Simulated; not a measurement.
Below is the output of a Python script on the Python package of the program (0.2.0) that makes a single point in a Gaussian basis of CH₅AlO₂, SMILES OC[O][AlH2]. Write a script that gives it. Settings: MP2, def2-SVP basis, multiplicity 1.

```yaml
atoms:
  - { symbol: O, position_ang: [-0.3046, 0.1480, -1.5591] }
  - { symbol: C, position_ang: [0.5603, 0.5749, -0.5833] }
  - { symbol: O, position_ang: [0.9387, -0.5419, 0.1489] }
  - { symbol: Al, position_ang: [-0.2891, -1.0720, 1.3360] }
  - { symbol: H, position_ang: [-0.6011, 1.0166, -2.0703] }
  - { symbol: H, position_ang: [0.1371, 1.3942, 0.0664] }
  - { symbol: H, position_ang: [1.4913, 1.0077, -1.0702] }
  - { symbol: H, position_ang: [-1.4250, -2.1216, 0.8599] }
  - { symbol: H, position_ang: [-0.4190, -0.4522, 2.8547] }
```

```console
$ python energy_ch5alo2.py
crystal:
  periodic: [false, false, false]
  atoms:
    - { symbol: O, position_ang: [-0.3046, 0.148, -1.5591] }
    - { symbol: C, position_ang: [0.5603, 0.5749, -0.5833] }
    - { symbol: O, position_ang: [0.9387, -0.5419, 0.1489] }
    - { symbol: Al, position_ang: [-0.2891, -1.072, 1.336] }
    - { symbol: H, position_ang: [-0.6011, 1.0166, -2.0703] }
    - { symbol: H, position_ang: [0.1371, 1.3942, 0.0664] }
    - { symbol: H, position_ang: [1.4913, 1.0077, -1.0702] }
    - { symbol: H, position_ang: [-1.425, -2.1216, 0.8599] }
    - { symbol: H, position_ang: [-0.419, -0.4522, 2.8547] }
basis:
  gaussian:
    orbitals: def2-SVP
correlation:
  method: mp2

converged              True
free_energy_ev         -11776.39362455058
reference_energy_ev    -11760.607552120906
n_frozen               8
n_occupied             [12, 12]
n_virtual              [65, 65]
correlation energy -15.78607 eV
mean field: -432.1943559 Ha, <S^2> = 0.0000, stability: minimum
```

The script that was run (others could print the same):

`energy_ch5alo2.py`
```python
'''Single point of CH5AlO2.'''

from dataclasses import dataclass

import dft as az
from ase import Atoms


@dataclass(frozen=True)
class Settings:
    basis: str = 'def2-SVP'
    method: str = 'mp2'


settings = Settings()

atoms = Atoms(['O', 'C', 'O', 'Al', 'H', 'H', 'H', 'H', 'H'], positions=[
    (-0.3046, 0.148, -1.5591),
    (0.5603, 0.5749, -0.5833),
    (0.9387, -0.5419, 0.1489),
    (-0.2891, -1.072, 1.336),
    (-0.6011, 1.0166, -2.0703),
    (0.1371, 1.3942, 0.0664),
    (1.4913, 1.0077, -1.0702),
    (-1.425, -2.1216, 0.8599),
    (-0.419, -0.4522, 2.8547),
])
mol = az.Crystal.molecule_from_ase(atoms)

job = mol.calculation().basis(gaussian=settings.basis).correlation(settings.method)
print(job.to_yaml())
out = job.run(threads=1)
r = out.report

for key in ('converged', 'free_energy_ev', 'reference_energy_ev', 'n_frozen', 'n_occupied', 'n_virtual'):
    print(f'{key:22s} {r[key]}')

print('correlation energy', round(r['free_energy_ev'] - r['reference_energy_ev'], 5), 'eV')
cluster = r['correlation'].get('coupled_cluster')
if cluster:
    print('cycles', cluster['cycles'], ' T1 diagnostic', round(cluster['t1_diagnostic'], 4), ' largest double', round(cluster['largest_double'], 4))

state = r['mean_field']['state']
print(f'mean field: {state["energy"]["hartree"]:.7f} Ha, <S^2> = {abs(state["spin_squared"]):.4f}, stability: {state.get("stability", {}).get("kind")}')
```

Notes:
- Total energies depend on the basis set; only differences at equal settings carry meaning.
- The geometry is a force-field or estimated start, not a minimum of this method, and the basis set is short of its limit.
- Inner cores stay frozen, so this is valence correlation.
- S² is that of the Hartree-Fock reference.
- Finished in 1.1 s on 1 thread of Arm Neoverse V2, with other jobs on the host, peak memory 0.2 GiB.

(A comment or docstring line of the script was reworded after the run, the code is as it ran; lines on the test bed's own set-up are left out of the output.)
